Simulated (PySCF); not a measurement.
# Hf(OH)2: structure of the singlet

The task is one start of a wider search on Hf(OH)2: the singlet, from a bent start. It is relaxed, tested by its Hessian and followed downhill if it is a saddle.

The runs use PySCF 2.14.0; PBE0, basis Hf def2-TZVP with ECP60, O def2-TZVP, H def2-TZVP, scalar-relativistic core potentials, no spin–orbit coupling, density fitting.

**1. The system as given**

5 atoms, charge 0, spin multiplicity 1.

Bond lengths: Hf1–O2 2.150 Å, Hf1–O3 2.150 Å, O2–H4 0.960 Å, O3–H5 0.960 Å. Angles: O2–Hf1–O3 110.0°, Hf1–O2–H4 130.0°, Hf1–O3–H5 130.0°.

```xyz
5
charge 0 multiplicity 1
Hf    0.0000    0.0000    0.0000
O     1.7612    0.0000    1.2332
O    -1.7612    0.0000    1.2332
H     2.2667   -0.7354    1.5871
H    -2.2667    0.7354    1.5871
```

**2. First SCF at the start**

One driver script runs all steps and calls PySCF; scf.py shows how it sets up the SCF of each step. The optimiser is the driver's own. After this first run the driver tries any further starts and a stability analysis.

The input, scf.py:

```python
from pyscf import gto, scf, dft
mol = gto.M(atom='''
Hf     0.000000     0.000000     0.000000
O      1.761200     0.000000     1.233200
O     -1.761200     0.000000     1.233200
H      2.266700    -0.735400     1.587100
H     -2.266700     0.735400     1.587100''',
    basis={'Hf': 'def2-TZVP', 'O': 'def2-TZVP', 'H': 'def2-TZVP'},
    ecp={'Hf': 'def2-TZVP'},
    charge=0, spin=0)
mf = dft.RKS(mol, xc='PBE0')
mf.grids.atom_grid = (50, 194)
aux = {'Hf': 'def2-universal-JKFIT', 'O': 'def2-universal-JKFIT', 'H': 'def2-universal-JKFIT'}
mf = mf.density_fit(auxbasis=aux)
mf.conv_tol = 1e-08
mf.diis_space = 10
mf.max_cycle = 60
mf.init_guess = 'minao'
mf.verbose = 4
mf.kernel()
```

On the command line:

```sh
OMP_NUM_THREADS=4 python axn.py task.json out
```

Standard output:

```text
init E= -181.197143322541
  HOMO = -0.322721590702081  LUMO = -0.273257344681069  gap/eV = 1.34599
cycle= 1 E= -199.302858796401  delta_E= -18.1  |g|= 1.17  |ddm|= 5.33
  HOMO = -0.105081234809742  LUMO = -0.0860160136736996  gap/eV = 0.51879
cycle= 2 E= -196.665841140523  delta_E= 2.64  |g|= 3.69  |ddm|= 2.29
  HOMO = -0.138716791384493  LUMO = -0.017714051898002  gap/eV = 3.29265
cycle= 3 E= -199.52254081299  delta_E= -2.86  |g|= 0.373  |ddm|= 1.99
  HOMO = -0.220226775707541  LUMO = -0.123929802298813  gap/eV = 2.62037
cycle= 4 E= -199.559649874457  delta_E= -0.0371  |g|= 0.174  |ddm|= 0.979
  HOMO = -0.202683518260155  LUMO = -0.0949603307736055  gap/eV = 2.93130
cycle= 5 E= -199.567987296865  delta_E= -0.00834  |g|= 0.0362  |ddm|= 0.243
  HOMO = -0.201270717701291  LUMO = -0.0932895485304022  gap/eV = 2.93832
cycle= 6 E= -199.568318522673  delta_E= -0.000331  |g|= 0.00933  |ddm|= 0.0372
  HOMO = -0.20121889251584  LUMO = -0.0929023970157515  gap/eV = 2.94744
cycle= 7 E= -199.568343309422  delta_E= -2.48e-05  |g|= 0.00127  |ddm|= 0.013
  HOMO = -0.201262530745794  LUMO = -0.0929202403778938  gap/eV = 2.94814
cycle= 8 E= -199.568344444718  delta_E= -1.14e-06  |g|= 0.000265  |ddm|= 0.00422
  HOMO = -0.201272228413458  LUMO = -0.0929290710304601  gap/eV = 2.94817
cycle= 9 E= -199.568344602166  delta_E= -1.57e-07  |g|= 0.000104  |ddm|= 0.00183
  HOMO = -0.201259289110258  LUMO = -0.0929055961051466  gap/eV = 2.94845
cycle= 10 E= -199.568344619561  delta_E= -1.74e-08  |g|= 2.29e-05  |ddm|= 0.000668
  HOMO = -0.201259569501783  LUMO = -0.0929055799184369  gap/eV = 2.94846
cycle= 11 E= -199.568344620216  delta_E= -6.55e-10  |g|= 5.17e-06  |ddm|= 0.000123
  HOMO = -0.20126029268209  LUMO = -0.0929067187957001  gap/eV = 2.94845
Extra cycle  E= -199.568344620235  delta_E= -1.9e-11  |g|= 2.95e-06  |ddm|= 2.17e-05
converged SCF energy = -199.568344620235
```

This step, with its further starts and checks, took 5.2 s on 4 threads of Arm Neoverse V2, shared host.

Energies from each starting density:

```
                      start  energy (Eh)
    the minimal-basis guess  -199.568345
a thermally smeared density  -199.568345
      a smeared PBE density  -199.568345
```

The test of internal stability and the other starts found no lower closed-shell solution.

**3. Relaxation: bent start, singlet**

The program finds C2 symmetry in the start, which this walk keeps. Threshold on the gradient: 0.0003 Eh/bohr, with a further test on the energy change.

scf.py, as its differences from that of step 2:

```diff
@@ -3,5 +3,5 @@
-Hf     0.000000     0.000000     0.000000
-O      1.761200     0.000000     1.233200
-O     -1.761200     0.000000     1.233200
-H      2.266700    -0.735400     1.587100
-H     -2.266700     0.735400     1.587100''',
+Hf     0.000000     0.000000    -0.199339
+O      1.761200     0.000000     1.033861
+O     -1.761200    -0.000000     1.033861
+H      2.266700    -0.735400     1.387761
+H     -2.266700     0.735400     1.387761''',
@@ -18 +17,0 @@
-mf.init_guess = 'minao'
```

Steps of the walk:

```
step  energy (Eh)  change (kJ/mol)  largest symmetric gradient (Eh/bohr)
   0  -199.568345             0.00                               0.09928
   1  -199.603707           -92.84                               0.05448
   2  -199.610636          -111.03                               0.04066
   3  -199.615054          -122.63                               0.00599
   4  -199.615560          -123.96                               0.01186
   5  -199.617015          -127.78                               0.01126
   6  -199.618715          -132.25                               0.01785
   7  -199.621068          -138.43                               0.01312
   8  -199.621552          -139.70                               0.00480
   9  -199.621782          -140.30                               0.00418
  10  -199.622126          -141.20                               0.00357
  11  -199.622516          -142.23                               0.00323
  12  -199.622782          -142.92                               0.00171
  13  -199.622803          -142.98                               0.00068
  14  -199.622807          -142.99                               0.00077
  15  -199.622810          -143.00                               0.00046
  16  -199.622811          -143.00                               0.00031
  17  -199.622813          -143.01                               0.00020
```

The walk took 24 s.

End point (C2v, 17 steps, 143.0 kJ/mol gained): Hf–O 1.903 Å (×2), O–H 0.953 Å (×2); H–O–Hf 156.5° (×2), O–Hf–O 142.1°.

**4. Is it a minimum? Harmonic modes**

The point is checked on the finer grid, and tightened if its gradient asks for it. The Hessian and the dipole derivatives come from central differences of analytic gradients, with steps of 0.02 bohr.

scf.py, as its differences from that of step 3:

```diff
@@ -3,5 +3,5 @@
-Hf     0.000000     0.000000    -0.199339
-O      1.761200     0.000000     1.033861
-O     -1.761200    -0.000000     1.033861
-H      2.266700    -0.735400     1.387761
-H     -2.266700     0.735400     1.387761''',
+Hf    -0.000000     0.000000    -0.134437
+O      1.752421    -0.362428     0.510054
+O     -1.752421     0.362428     0.510054
+H      2.421634    -0.500832     1.174471
+H     -2.421634     0.500832     1.174471''',
@@ -12 +12 @@
-mf.grids.atom_grid = (50, 194)
+mf.grids.atom_grid = (75, 302)
@@ -15 +15 @@
-mf.conv_tol = 1e-08
+mf.conv_tol = 1e-10
```

This SCF starts from the last density.

Log of the central SCF (cycles and frontier levels):

```text
init E= -199.622915994575
  HOMO = -0.178579148516249  LUMO = -0.0600367490171877  gap/eV = 3.22570
cycle= 1 E= -199.622915994575  delta_E= -1.71e-13  |g|= 1.68e-06  |ddm|= 4.29e-06
  HOMO = -0.178578793308358  LUMO = -0.0600362362617967  gap/eV = 3.22571
Extra cycle  E= -199.622915994573  delta_E= 2.44e-12  |g|= 3.03e-06  |ddm|= 4.88e-06
converged SCF energy = -199.622915994573
```

The whole step took 38 s.

Geometry: C2v; Hf–O 1.902 Å (×2), O–H 0.953 Å (×2); H–O–Hf 155.6° (×2), O–Hf–O 140.4°.

Harmonic modes (main isotopes):

```tsv
symmetry	ω (cm⁻¹)	IR (km/mol)
a1	84	4.4
b1	372	164
a1	394	47.7
a2	415	0.0
b2	428	184
b2	686	123
a1	723	13.9
b2	3999	300
a1	4000	172
```

Every mode is real; the point is a minimum.

Properties at this point:

```
Dipole moment                                                   : 2.15 D
Highest occupied level                                          : -4.86 eV
Lowest empty level                                              : -1.63 eV
Rotational constants                                            : 1.186, 0.1469, 0.1307 cm⁻¹
Zero-point energy                                               : 66.4 kJ/mol
Principal polarisabilities                                      : 68.6, 81.5, 84.0 bohr³
Atomisation energy without zero-point energy                    : 1946 kJ/mol
Principal traceless quadrupole moments about the centre of mass : -6.76, 1.65, 5.11 D Å
Entropy at 298.15 K and 1 bar                                   : 303.9 J/(mol K)
Heat capacity Cp at 298.15 K                                    : 72.9 J/(mol K)
Enthalpy at 298.15 K above 0 K                                  : 15.74 kJ/mol
Rotational symmetry number                                      : 2
```

Charges (e) and bond orders:

| atom | Mulliken | Löwdin | polar tensor | Mayer order to Hf1 |
| --- | --- | --- | --- | --- |
| Hf1 | 0.64 | 0.30 | 0.70 | – |
| O2,3 | -0.65 | -0.30 | -0.69 | 1.13 |
| H4,5 | 0.33 | 0.15 | 0.34 | 0.03 |

Outer orbital energies (eV). occupied: -26.83, -15.03, -13.35, -10.17, -10.09, -9.66, -9.55, -4.86; empty: -1.63, -1.63, 0.30, 0.35.

Mulliken populations on Hf1 (outside its core potential): s 3.57, p 6.23, d 1.45, f 0.11.

**5. A spin-polarised start**

A stability analysis found the closed shell of the lowest minimum unstable towards spin polarisation, so the unrestricted solution is followed.

The program finds C2v symmetry in the start, which may break. The walk stops when the largest gradient is under 0.0003 Eh/bohr and the energy has settled too.

scf.py, as its differences from that of step 4:

```diff
@@ -3,5 +3,5 @@
-Hf    -0.000000     0.000000    -0.134437
-O      1.752421    -0.362428     0.510054
-O     -1.752421     0.362428     0.510054
-H      2.421634    -0.500832     1.174471
-H     -2.421634     0.500832     1.174471''',
+Hf     0.000000    -0.000000    -0.108695
+O      1.752421    -0.362428     0.535797
+O     -1.752421     0.362428     0.535797
+H      2.421634    -0.500832     1.200213
+H     -2.421634     0.500832     1.200213''',
@@ -11,2 +11,2 @@
-mf = dft.RKS(mol, xc='PBE0')
-mf.grids.atom_grid = (75, 302)
+mf = dft.UKS(mol, xc='PBE0')
+mf.grids.atom_grid = (50, 194)
@@ -15 +15 @@
-mf.conv_tol = 1e-10
+mf.conv_tol = 1e-08
```

Steps of the walk:

```
step  energy (Eh)  change (kJ/mol)  largest gradient (Eh/bohr)
   0  -199.623821             0.00                     0.00281
   1  -199.623850            -0.08                     0.00037
   2  -199.623857            -0.09                     0.00058
   3  -199.623862            -0.11                     0.00064
   4  -199.623873            -0.14                     0.00061
   5  -199.623882            -0.16                     0.00086
   6  -199.623892            -0.19                     0.00112
   7  -199.623897            -0.20                     0.00061
   8  -199.623899            -0.21                     0.00014
```

The walk took 17 s.

Positions (Å) and forces (eV/Å) along the way:

```
step 0
Hf   0.000   0.000  -0.109   0.000   0.000  -0.100
O    1.752  -0.362   0.536   0.144  -0.035   0.061
O   -1.752   0.362   0.536  -0.144   0.035   0.061
H    2.422  -0.501   1.200   0.007  -0.001  -0.011
H   -2.422   0.501   1.200  -0.007   0.001  -0.011
step 1
Hf   0.000   0.000  -0.108   0.000   0.000   0.003
O    1.755  -0.373   0.536   0.018   0.005  -0.005
O   -1.755   0.373   0.536  -0.018  -0.005  -0.005
H    2.428  -0.495   1.200   0.015  -0.014   0.004
H   -2.428   0.495   1.200  -0.015   0.014   0.004
step 4
Hf   0.000   0.000  -0.096   0.000  -0.001   0.031
O    1.763  -0.367   0.537   0.008  -0.004   0.013
O   -1.763   0.366   0.537  -0.007   0.007   0.013
H    2.441  -0.503   1.193  -0.021   0.002  -0.029
H   -2.441   0.504   1.193   0.021  -0.003  -0.029
step 8
Hf   0.000   0.000  -0.058   0.000   0.000  -0.007
O    1.775  -0.370   0.539  -0.005  -0.001   0.007
O   -1.775   0.370   0.539   0.005   0.002   0.007
H    2.475  -0.509   1.171   0.003  -0.004  -0.003
H   -2.475   0.510   1.171  -0.003   0.004  -0.003
```

It settles in C2v symmetry, 0.2 kJ/mol below the start, after 8 steps: Hf–O 1.909 Å (×2), O–H 0.953 Å (×2); H–O–Hf 156.7° (×2), O–Hf–O 143.5°.

**6. Is it a minimum? Harmonic modes**

The same treatment as at the point before.

scf.py, as its differences from that of step 5:

```diff
@@ -3,5 +3,5 @@
-Hf     0.000000    -0.000000    -0.108695
-O      1.752421    -0.362428     0.535797
-O     -1.752421     0.362428     0.535797
-H      2.421634    -0.500832     1.200213
-H     -2.421634     0.500832     1.200213''',
+Hf     0.000002     0.000008    -0.110254
+O      1.771111    -0.366320     0.499694
+O     -1.771125     0.366250     0.499696
+H      2.471401    -0.511193     1.129520
+H     -2.471432     0.511035     1.129522''',
@@ -12 +12 @@
-mf.grids.atom_grid = (50, 194)
+mf.grids.atom_grid = (75, 302)
@@ -15 +15 @@
-mf.conv_tol = 1e-08
+mf.conv_tol = 1e-10
```

Log of the central SCF (cycles and frontier levels):

```text
init E= -199.623982051897
[... the frontier-level lines of each cycle are left out ...]
cycle= 1 E= -199.623982051894  delta_E= 3.64e-12  |g|= 4.66e-06  |ddm|= 4.69e-06
Extra cycle  E= -199.623982051874  delta_E= 2e-11  |g|= 9.17e-06  |ddm|= 6.77e-06
converged SCF energy = -199.623982051874  <S^2> = 0.32053399  2S+1 = 1.510674
```

The whole step took 55 s on 4 threads of Arm Neoverse V2, shared host.

Geometry: C2v; Hf–O 1.909 Å (×2), O–H 0.953 Å (×2); H–O–Hf 157.3° (×2), O–Hf–O 142.7°.

Harmonic modes (main isotopes):

```json
{"ω (cm⁻¹)": "80", "IR (km/mol)": "5.0"}
{"ω (cm⁻¹)": "370", "IR (km/mol)": "164"}
{"ω (cm⁻¹)": "392", "IR (km/mol)": "60.9"}
{"ω (cm⁻¹)": "415", "IR (km/mol)": "0.0"}
{"ω (cm⁻¹)": "428", "IR (km/mol)": "169"}
{"ω (cm⁻¹)": "678", "IR (km/mol)": "135"}
{"ω (cm⁻¹)": "704", "IR (km/mol)": "16.0"}
{"ω (cm⁻¹)": "4001", "IR (km/mol)": "302"}
{"ω (cm⁻¹)": "4002", "IR (km/mol)": "151"}
```

All wavenumbers are real: a minimum.

The SCF density has lower symmetry than the nuclear frame, so the modes carry no labels.

Properties at this point:

| Item | Value |
| --- | --- |
| Dipole moment | 2.02 D |
| Highest occupied level | -4.91 eV |
| Lowest empty level | -1.48 eV |
| Rotational constants | 1.324, 0.1435, 0.1295 cm⁻¹ |
| Zero-point energy | 66.2 kJ/mol |
| Principal polarisabilities | 66.5, 79.2, 82.1 bohr³ |
| Atomisation energy without zero-point energy | 1948 kJ/mol |
| Principal traceless quadrupole moments about the centre of mass | -6.31, 1.10, 5.20 D Å |
| Entropy at 298.15 K and 1 bar | 304.2 J/(mol K) |
| Heat capacity Cp at 298.15 K | 73.1 J/(mol K) |
| Enthalpy at 298.15 K above 0 K | 15.80 kJ/mol |
| Rotational symmetry number | 2 |
| Spin squared ⟨S²⟩ | 0.321 |

Populations by atom (charges in e):

| atom | Mulliken | Löwdin | polar tensor | spin (Mulliken) | Mayer order to Hf1 |
| --- | --- | --- | --- | --- | --- |
| Hf1 | 0.67 | 0.32 | 0.74 | 0.00 | – |
| O2,3 | -0.66 | -0.31 | -0.70 | 0.00 | 1.11 |
| H4,5 | 0.33 | 0.15 | 0.33 | 0.00 | 0.03 |

Mulliken populations on Hf1 (outside its core potential): s 3.44, p 6.24, d 1.54, f 0.11.

**7. All stationary points**

| spin | group | bonds | imaginary modes (cm⁻¹) | ΔE (kJ/mol) | with zero-point energy |
| --- | --- | --- | --- | --- | --- |
| broken-symmetry (Ms = 0) | C2v (density of lower symmetry) | Hf–O 1.909 Å (×2), O–H 0.953 Å (×2) | none | 0.0 | 0.0 |
| singlet | C2v | Hf–O 1.902 Å (×2), O–H 0.953 Å (×2) | none | 2.8 | 3.0 |

**8. Summary of results**

| quantity | value |
| --- | --- |
| minimum | broken-symmetry (Ms = 0), C2v |
| geometry | Hf–O 1.909 Å (×2), O–H 0.953 Å (×2); H–O–Hf 157.3° (×2), O–Hf–O 142.7° |
| wavenumbers (cm⁻¹) | 80, 370, 392, 415, 428, 678, 704, 4001, 4002 |
| dipole moment | 2.02 D |
| highest occupied, lowest empty level (either spin) | -4.91, -1.48 eV |
| polar-tensor charge of Hf1 | +0.74 e |
| zero-point energy | 66.2 kJ/mol |
| entropy at 298.15 K | 304.2 J/(mol K) |
| atomisation energy (no zero-point energy) | 1948 kJ/mol |
| ⟨S²⟩ | 0.321 |

**Reading.** From C2 at the start the molecule goes to a C2v minimum. The determinant is spin-contaminated (⟨S²⟩ = 0.32 against 0.00), so it is no pure spin state. In the infrared the band at 4001 cm⁻¹ leads. Only this shape and spin were tried, so other structures or states may lie lower. The determinant is spin-contaminated (⟨S²⟩ = 0.32, pure value 0.00). The SCF density has lower symmetry than the nuclear frame. Spin–orbit coupling, left out here, can matter for elements this heavy.

The search up to here took 2.4 min.
